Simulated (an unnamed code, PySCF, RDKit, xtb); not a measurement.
# Isomers of CH9N3Ti, a sample narrowed down, part 2 of 3

Which of a sample of isomers of CH9N3Ti is the most stable in the gas at 298.15 K, and what are its properties? The sample is small against all isomers, and the most stable one of this formula need not be in it. One structure proposed beforehand is put among the starts (marked given), to see whether the search confirms or beats it.

xtb, the unnamed code and PySCF; isolated molecules. The steps go on from the part before.

## Step 6: After refinement

```
label     spin  r2SCAN-D4/def2-SVP (kcal/mol)  PBE0-D4/def2-SVP, relaxed (kcal/mol)   time                   note
 c308  singlet                            1.0                                   0.0   64 s  same minimum as c493b
c493b  singlet                            0.0                                   0.0   34 s                       
 c380  singlet                           37.1                                  33.7  3 min
```

c308: Bond lengths: C1–Ti5 2.089 Å, N2–Ti5 1.870 Å, N3–Ti5 1.870 Å, N4–Ti5 1.870 Å, C1–H6 1.104 Å, C1–H7 1.104 Å, C1–H8 1.104 Å, N2–H9 1.018 Å, N2–H10 1.016 Å, N3–H11 1.018 Å, N3–H12 1.016 Å, N4–H13 1.018 Å, N4–H14 1.016 Å. Some angles: C1–Ti5–N2 107.7°, C1–Ti5–N3 107.7°, C1–Ti5–N4 107.6°, N2–Ti5–N3 111.3°, N2–Ti5–N4 111.2°, N3–Ti5–N4 111.2°, Ti5–C1–H6 110.6°, Ti5–C1–H7 110.6°, Ti5–C1–H8 110.6°, Ti5–N2–H9 121.7°.

c493b: Bond lengths: C1–Ti5 2.089 Å, N2–Ti5 1.870 Å, N3–Ti5 1.870 Å, N4–Ti5 1.870 Å, C1–H6 1.104 Å, C1–H7 1.104 Å, C1–H8 1.104 Å, N2–H9 1.018 Å, N2–H10 1.016 Å, N3–H11 1.016 Å, N3–H12 1.018 Å, N4–H13 1.016 Å, N4–H14 1.018 Å. Some angles: C1–Ti5–N2 107.6°, C1–Ti5–N3 107.6°, C1–Ti5–N4 107.6°, N2–Ti5–N3 111.3°, N2–Ti5–N4 111.3°, N3–Ti5–N4 111.3°, Ti5–C1–H6 110.6°, Ti5–C1–H7 110.5°, Ti5–C1–H8 110.6°, Ti5–N2–H9 121.6°.

c380: Bond lengths: C1–Ti5 1.833 Å, N2–Ti5 1.900 Å, N3–Ti5 1.906 Å, N4–Ti5 2.195 Å, N4–H6 1.019 Å, N4–H7 1.020 Å, N4–H8 1.019 Å, N2–H9 1.017 Å, N2–H10 1.019 Å, N3–H11 1.017 Å, N3–H12 1.018 Å, C1–H13 1.116 Å, C1–H14 1.098 Å. Some angles: C1–Ti5–N2 116.1°, C1–Ti5–N3 113.0°, C1–Ti5–N4 98.6°, N2–Ti5–N3 120.8°, N2–Ti5–N4 101.4°, N3–Ti5–N4 101.9°, Ti5–C1–H13 99.2°, Ti5–C1–H14 147.9°, Ti5–N2–H9 130.2°, Ti5–N2–H10 119.9°.

## Step 7: Vibrations and thermal terms

The lowest few go on as finalists. In this search the thermal terms come from GFN2-xTB at its own nearest minimum. The first, c493b:

Contents of start.xyz:

```xyz
14
c493b
C      0.044649     0.222569    -1.180152
N      2.797722    -0.464252     0.295126
N      0.962019    -2.782804    -0.590150
N      2.502369    -1.141114    -2.702354
Ti     1.652544    -1.103758    -1.037322
H      0.404961     1.254217    -1.336877
H     -0.607843    -0.050252    -2.027828
H     -0.559203     0.201958    -0.256230
H      3.137390     0.495753     0.290811
H      3.106587    -0.934007     1.140992
H      1.054200    -3.658754    -1.095861
H      0.335951    -2.907725     0.203239
H      3.469463    -0.923436    -2.923431
H      1.983158    -1.312931    -3.561396
```

The run is started by

```bash
$ xtb start.xyz --gfn 2 --ohess tight
```

Standard output (excerpt; [...] marks lines left out):

```text
[...]
         ::                     SUMMARY                     ::
         :::::::::::::::::::::::::::::::::::::::::::::::::::::
         :: total energy             -17.064719284949 Eh    ::
         :: gradient norm              0.000109432844 Eh/a0 ::
         :: HOMO-LUMO gap              2.808218859062 eV    ::
         ::.................................................::
         :: SCC energy               -17.260461419359 Eh    ::
         :: -> isotropic ES            0.066029598016 Eh    ::
         :: -> anisotropic ES          0.012119510295 Eh    ::
         :: -> anisotropic XC          0.009335303258 Eh    ::
         :: -> dispersion             -0.006917748661 Eh    ::
         :: repulsion energy           0.195742134409 Eh    ::
         :: add. restraining           0.000000000000 Eh    ::
         :: total charge              -0.000000000000 e     ::
         :::::::::::::::::::::::::::::::::::::::::::::::::::::
[...]
          | TOTAL ENERGY              -17.064719284950 Eh   |
          | TOTAL ENTHALPY            -16.952052679220 Eh   |
          | TOTAL FREE ENERGY         -17.002594568628 Eh   |
          | GRADIENT NORM               0.000109410069 Eh/α |
[...]
```

## Step 8: Zero-point energy and free-energy terms

As xtb prints them, at 298.15 K, with its own treatment of low modes:

| label | SMILES | spin | lowest mode (cm⁻¹) | zero-point (kcal/mol) | G − E (kcal/mol) |
| --- | --- | --- | --- | --- | --- |
| c493b | [CH3][Ti]([NH2])([NH2])[NH2] | singlet | 59 | 61.9 | 39.0 |
| c380 | [CH2][Ti]([NH2])([NH2])[NH3] ‡ | singlet | 4 | 62.3 | 38.8 |

‡ marks the bonded skeleton alone, with all bonds drawn single: no Lewis structure was assigned that passes a check against the bond lengths.

## Step 9: Energies at the top level

Each finalist gets a single point at CCSD(T)/def2-SVP + MP2/def2-TZVPP - MP2/def2-SVP.

c493b, CCSD(T)/def2-SVP:

Contents of input.yaml:

```yaml
crystal:
  periodic: [false, false, false]
  atoms:
    - symbol: C
      position_ang: [0.044649, 0.222569, -1.180152]
    - symbol: N
      position_ang: [2.797722, -0.464252, 0.295126]
    - symbol: "N"
      position_ang: [0.962019, -2.782804, -0.590150]
    - symbol: N
      position_ang: [2.502369, -1.141114, -2.702354]
    - symbol: Ti
      position_ang: [1.652544, -1.103758, -1.037322]
    - symbol: H
      position_ang: [0.404961, 1.254217, -1.336877]
    - symbol: H
      position_ang: [-0.607843, -0.050252, -2.027828]
    - symbol: H
      position_ang: [-0.559203, 0.201958, -0.256230]
    - symbol: H
      position_ang: [3.137390, 0.495753, 0.290811]
    - symbol: H
      position_ang: [3.106587, -0.934007, 1.140992]
    - symbol: H
      position_ang: [1.054200, -3.658754, -1.095861]
    - symbol: H
      position_ang: [0.335951, -2.907725, 0.203239]
    - symbol: H
      position_ang: [3.469463, -0.923436, -2.923431]
    - symbol: H
      position_ang: [1.983158, -1.312931, -3.561396]
basis:
  gaussian: {orbitals: def2-SVP}
correlation: {method: ccsd_t, frozen_orbitals: {C: 1, Ti: 5, "N": 1, H: 0}}
```

The run is started by

```bash
$ dft run input.yaml --threads 2 --pin off --max-ram 6090MiB --events-out events.jsonl --progress --plain --runs-dir runs
```

Standard output (excerpt; [...] marks lines left out):

```text
Warning: RAYON_NUM_THREADS=2 ignored (pool sized by the plan → 2); use --threads N
Functional definition: HF
  name "HF"
[...]
1397 factors; integrals over basis functions are off by at most 1.2e-3 eV
[...]
mean field -28698.41706997 eV, -1054.6473748357 hartree, gradient 2.9e-6 eV, S^2 0.000000; 0 other end points of the search recorded, 0 dependent functions left out
9 core orbitals not correlated: weight in the atoms' cores, before any rotation towards them, 1.000 or more for the frozen orbitals, at most 0.000 for the correlated occupied ones
reference -28698.41706997 eV, -1054.6473748357 hartree; 20, 20 occupied and 103, 103 virtual orbitals, 1397 factors
second order -26.77485948 eV of doubles, -0.00000000 eV of singles
cycle   1  -26.87431062 eV  change   -9.9e-2 eV  update   2.0e-1
[...]
cycle  12  -27.95142416 eV  change   -2.8e-5 eV  update   1.4e-5
perturbative correction -1.16403917 eV, -0.0427776505 hartree
Total energy: -28727.53253331 eV, -1055.7173483781 hartree
```

Run time: 47 s. Hardware: 2 threads of Arm Neoverse V1, shared host; peak memory 1 GiB.

## Step 10: c493b at MP2/def2-TZVPP

Contents of input.yaml:

```yaml
crystal:
  periodic: [false, false, false]
  atoms:
    - {symbol: C, position_ang: [0.044649, 0.222569, -1.180152]}
    - {symbol: N, position_ang: [2.797722, -0.464252, 0.295126]}
    - {symbol: "N", position_ang: [0.962019, -2.782804, -0.590150]}
    - {symbol: N, position_ang: [2.502369, -1.141114, -2.702354]}
    - {symbol: Ti, position_ang: [1.652544, -1.103758, -1.037322]}
    - {symbol: H, position_ang: [0.404961, 1.254217, -1.336877]}
    - {symbol: H, position_ang: [-0.607843, -0.050252, -2.027828]}
    - {symbol: H, position_ang: [-0.559203, 0.201958, -0.256230]}
    - {symbol: H, position_ang: [3.137390, 0.495753, 0.290811]}
    - {symbol: H, position_ang: [3.106587, -0.934007, 1.140992]}
    - {symbol: H, position_ang: [1.054200, -3.658754, -1.095861]}
    - {symbol: H, position_ang: [0.335951, -2.907725, 0.203239]}
    - {symbol: H, position_ang: [3.469463, -0.923436, -2.923431]}
    - {symbol: H, position_ang: [1.983158, -1.312931, -3.561396]}
basis:
  gaussian:
    orbitals: def2-TZVPP
correlation:
  method: mp2
  frozen_orbitals: {C: 1, Ti: 5, "N": 1, H: 0}
```

The run is started by

```bash
$ dft run input.yaml --threads 2 --pin off --max-ram 6090MiB --events-out events.jsonl --progress --plain --runs-dir runs
```

Standard output (excerpt; [...] marks lines left out):

```text
Warning: RAYON_NUM_THREADS=2 ignored (pool sized by the plan → 2); use --threads N
Functional definition: HF
  name "HF"
[...]
1900 factors; integrals over basis functions are off by at most 1.0e-3 eV
[...]
mean field -28708.60378584 eV, -1055.0217297392 hartree, gradient 2.8e-6 eV, S^2 0.000000; 0 other end points of the search recorded, 0 dependent functions left out
9 core orbitals not correlated: weight in the atoms' cores, before any rotation towards them, 1.000 or more for the frozen orbitals, at most 0.000 for the correlated occupied ones
reference -28708.60378584 eV, -1055.0217297392 hartree; 20, 20 occupied and 285, 285 virtual orbitals, 1900 factors
second order -34.80385823 eV of doubles, -0.00000000 eV of singles
Total energy: -28743.40764407 eV, -1056.3007479381 hartree
```

It took 17 s on 2 threads of Arm Neoverse V1, shared host; peak memory 0.99 GiB.

## Step 11: c380 at CCSD(T)/def2-SVP

Contents of input.yaml:

```yaml
crystal:
  periodic: [false, false, false]
  atoms:
    - {symbol: C, position_ang: [1.043394, 0.073242, -1.582534]}
    - {symbol: N, position_ang: [1.280696, 0.526400, 1.544112]}
    - {symbol: "N", position_ang: [-0.510704, -1.929132, 0.233816]}
    - {symbol: "N", position_ang: [-1.396697, 1.120762, -0.056680]}
    - {symbol: Ti, position_ang: [0.331223, -0.226129, 0.079875]}
    - {symbol: H, position_ang: [-1.992155, 0.811553, -0.823301]}
    - {symbol: H, position_ang: [-1.973735, 1.215551, 0.779132]}
    - {symbol: H, position_ang: [-1.042400, 2.042368, -0.307989]}
    - {symbol: H, position_ang: [1.310605, 0.246319, 2.521083]}
    - {symbol: H, position_ang: [2.050042, 1.172704, 1.373394]}
    - {symbol: H, position_ang: [-0.585758, -2.635449, -0.493632]}
    - {symbol: H, position_ang: [-0.794904, -2.351034, 1.115958]}
    - {symbol: H, position_ang: [0.492001, -0.708851, -2.156661]}
    - {symbol: H, position_ang: [1.775494, 0.612695, -2.197674]}
basis:
  gaussian:
    orbitals: def2-SVP
correlation:
  method: ccsd_t
  frozen_orbitals: {C: 1, Ti: 5, "N": 1, H: 0}
```

The run is started by

```bash
$ dft run input.yaml --threads 2 --pin off --max-ram 6090MiB --events-out events.jsonl --progress --plain --runs-dir runs
```

Standard output (excerpt; [...] marks lines left out):

```text
Warning: RAYON_NUM_THREADS=2 ignored (pool sized by the plan → 2); use --threads N
Functional definition: HF
  name "HF"
[...]
1395 factors; integrals over basis functions are off by at most 1.2e-3 eV
[...]
mean field -28696.75490057 eV, -1054.5862912369 hartree, gradient 2.7e-6 eV, S^2 0.000000; 1 other end points of the search recorded, 0 dependent functions left out; unrestricted orbitals would lower it
9 core orbitals not correlated: weight in the atoms' cores, before any rotation towards them, 1.000 or more for the frozen orbitals, at most 0.000 for the correlated occupied ones
reference -28696.75490057 eV, -1054.5862912369 hartree; 20, 20 occupied and 103, 103 virtual orbitals, 1395 factors
second order -27.33885017 eV of doubles, -0.00000000 eV of singles
cycle   1  -27.05863592 eV  change    2.8e-1 eV  update   2.2e-1
[...]
cycle  13  -28.27716490 eV  change    4.4e-6 eV  update   1.9e-5
perturbative correction -1.26592655 eV, -0.0465219425 hartree
Total energy: -28726.29799202 eV, -1055.6719798226 hartree
```

Run time: 53 s. Hardware: 2 threads of Arm Neoverse V1, shared host; peak memory 1 GiB.

For c380 the log finds that unrestricted Hartree-Fock orbitals lie lower, a sign to watch the closed-shell reference there.

## Step 12: Putting it together

Energies in kcal/mol from c493b; G adds the thermal terms to the CCSD(T)/def2-SVP + MP2/def2-TZVPP - MP2/def2-SVP energy. The columns left of the relaxed level are at the tight-binding geometries.

| label | SMILES | spin | GFN2-xTB | HF/STO-3G | r2SCAN-D4/def2-SVP | PBE0-D4/def2-SVP | HF/def2-SVP | MP2/def2-SVP | CCSD(T)/def2-SVP + MP2/def2-TZVPP - MP2/def2-SVP | G | share at equilibrium | T1 |
| --- | --- | --- | --- | --- | --- | --- | --- | --- | --- | --- | --- | --- |
| c493b | [CH3][Ti]([NH2])([NH2])[NH2] | singlet | 0.0 | 0.0 | 0.0 | 0.0 | 0.0 | 0.0 | 0.0 | 0.0 | 100.0 % | 0.020 |
| c380 | [CH2][Ti]([NH2])([NH2])[NH3] ‡ | singlet | 57.5 | 100.8 | 37.1 | 33.7 | 38.3 | 25.3 | 25.7 | 25.5 | < 0.1 % | 0.019 |

‡ marks the bonded skeleton alone, with all bonds drawn single: no Lewis structure was assigned that passes a check against the bond lengths.

Lowest found: c493b, `[CH3][Ti]([NH2])([NH2])[NH2]`, a singlet. Bond lengths: C1–Ti5 2.089 Å, N2–Ti5 1.870 Å, N3–Ti5 1.870 Å, N4–Ti5 1.870 Å, C1–H6 1.104 Å, C1–H7 1.104 Å, C1–H8 1.104 Å, N2–H9 1.018 Å, N2–H10 1.016 Å, N3–H11 1.016 Å, N3–H12 1.018 Å, N4–H13 1.016 Å, N4–H14 1.018 Å. Some angles: C1–Ti5–N2 107.6°, C1–Ti5–N3 107.6°, C1–Ti5–N4 107.6°, N2–Ti5–N3 111.3°, N2–Ti5–N4 111.3°, N3–Ti5–N4 111.3°, Ti5–C1–H6 110.6°, Ti5–C1–H7 110.5°, Ti5–C1–H8 110.6°, Ti5–N2–H9 121.6°.

```xyz
14

C     0.0446    0.2226   -1.1802
N     2.7977   -0.4643    0.2951
N     0.9620   -2.7828   -0.5901
N     2.5024   -1.1411   -2.7024
Ti    1.6525   -1.1038   -1.0373
H     0.4050    1.2542   -1.3369
H    -0.6078   -0.0503   -2.0278
H    -0.5592    0.2020   -0.2562
H     3.1374    0.4958    0.2908
H     3.1066   -0.9340    1.1410
H     1.0542   -3.6588   -1.0959
H     0.3360   -2.9077    0.2032
H     3.4695   -0.9234   -2.9234
H     1.9832   -1.3129   -3.5614
```

## Step 13: Density, orbitals and dipole (PBE0/def2-SVPD)

Contents of input.yaml:

```yaml
crystal:
  periodic: [false, false, false]
  atoms:
    - {symbol: C, position_ang: [0.044649, 0.222569, -1.180152]}
    - {symbol: N, position_ang: [2.797722, -0.464252, 0.295126]}
    - {symbol: "N", position_ang: [0.962019, -2.782804, -0.590150]}
    - {symbol: N, position_ang: [2.502369, -1.141114, -2.702354]}
    - {symbol: Ti, position_ang: [1.652544, -1.103758, -1.037322]}
    - {symbol: H, position_ang: [0.404961, 1.254217, -1.336877]}
    - {symbol: H, position_ang: [-0.607843, -0.050252, -2.027828]}
    - {symbol: H, position_ang: [-0.559203, 0.201958, -0.256230]}
    - {symbol: H, position_ang: [3.137390, 0.495753, 0.290811]}
    - {symbol: H, position_ang: [3.106587, -0.934007, 1.140992]}
    - {symbol: H, position_ang: [1.054200, -3.658754, -1.095861]}
    - {symbol: H, position_ang: [0.335951, -2.907725, 0.203239]}
    - {symbol: H, position_ang: [3.469463, -0.923436, -2.923431]}
    - {symbol: H, position_ang: [1.983158, -1.312931, -3.561396]}
basis:
  gaussian:
    orbitals: def2-SVPD
hamiltonian:
  xc: pbe0
output:
  forces: true
  orbitals: {seedname: orbitals}
```

The run is started by

```bash
$ dft run input.yaml --threads 2 --pin off --max-ram 6090MiB --events-out events.jsonl --progress --plain --runs-dir runs
```

Standard output (excerpt; [...] marks lines left out):

```text
Warning: RAYON_NUM_THREADS=2 ignored (pool sized by the plan → 2); use --threads N
Functional definition: PBE0
  name "PBE0"
[...]
1853 factors; integrals over basis functions are off by at most 1.2e-3 eV
[...]
mean field -28752.85357002 eV, -1056.6478793141 hartree, gradient 6.2e-5 eV, S^2 0.000000; 0 other end points of the search recorded, 0 dependent functions left out
[...]
Atom 9 at     3.106587    -0.934007     1.140992 Å, force    -0.017131     0.027427    -0.075492 eV/Å
Atom 10 at     1.054200    -3.658754    -1.095861 Å, force     0.007936     0.069459     0.042041 eV/Å
Atom 11 at     0.335951    -2.907725     0.203239 Å, force     0.050426     0.010956    -0.054081 eV/Å
Atom 12 at     3.469463    -0.923436    -2.923431 Å, force    -0.071964    -0.030015     0.026097 eV/Å
Atom 13 at     1.983158    -1.312931    -3.561396 Å, force     0.037154     0.006814     0.064509 eV/Å
Dipole moment:     0.173354    -0.142859     0.015309 e Å
```

It took 9.9 s on 2 threads of Arm Neoverse V1, shared host; peak memory 0.6 GiB.

(Part 2 of 3 ends here.)
